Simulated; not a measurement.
# NiS: the cost of one run

Method: DFT PBE+U, scalar-relativistic, plane waves, PAW.

## Step 1: The structure to begin with

It takes space group P6_3/mmc (No. 194, hexagonal). Conventional cell: a = 3.425 Å, b = 3.425 Å, c = 5.340 Å, α = 90.00°, β = 90.00°, γ = 120.00°. Ni (site symmetry -3m) has 6 S at 2.39 Å and 2 Ni at 2.67 Å as nearest neighbours. Around S (site symmetry -6m2) lie 6 Ni at 2.39 Å.

Coordinates:

```cif
data_structure
_symmetry_space_group_name_H-M 'P6_3/mmc'
_symmetry_Int_Tables_number 194
_cell_length_a 3.4250
_cell_length_b 3.4250
_cell_length_c 5.3400
_cell_angle_alpha 90.000
_cell_angle_beta 90.000
_cell_angle_gamma 120.000
_cell_volume 54.25
loop_
_atom_site_label
_atom_site_type_symbol
_atom_site_symmetry_multiplicity
_atom_site_Wyckoff_symbol
_atom_site_fract_x
_atom_site_fract_y
_atom_site_fract_z
_atom_site_occupancy
Ni1 Ni 2 a 0.00000 0.00000 0.00000 1
S1 S 2 c 0.33333 0.66667 0.25000 1
```

The structure rests on an entry of the Crystallography Open Database; cell or positions may have been set otherwise for this series.

## Step 2: Single point: NiS, moments +−

input.yaml

```yaml
crystal:
  lattice:
    - [3.425, 0.0, 0.0]
    - [-1.7125, 2.966137008, 0.0]
    - [0.0, 0.0, 5.34]
  atoms:
    - { symbol: Ni, position: [0.0, 0.0, 0.0], spin: 1.5 }
    - { symbol: Ni, position: [0.0, 0.0, 0.5], spin: -1.5 }
    - { symbol: S, position: [0.3333333333, 0.6666666667, 0.25] }
    - { symbol: S, position: [0.6666666667, 0.3333333333, 0.75] }
magnetization:
  spin_polarized: true
scf:
  occupations: { method: gaussian, width: 0.02 }
output:
  forces: true
  stress: true
  populations: true
  write_density: true
  write_potential: true
  elf: true
  volumetric_format: npy
hamiltonian:
  hubbard: { sites: [{ species: Ni, l: d, u_eff: 1.0 }] }
  xc: pbe
kpoints:
  mp_grid: { grid: [16, 16, 10] }
```

On the command line:

```
$ dft run input.yaml --threads 4 --pin off --max-ram 8192MiB --backend cpu --events-out ev --progress --plain --runs-dir out
```

**Question.** How long does this run take on 4 threads of Arm Neoverse N1, shared host, and how much memory does it need?

About 56 s, with a peak of 1.1 GiB.
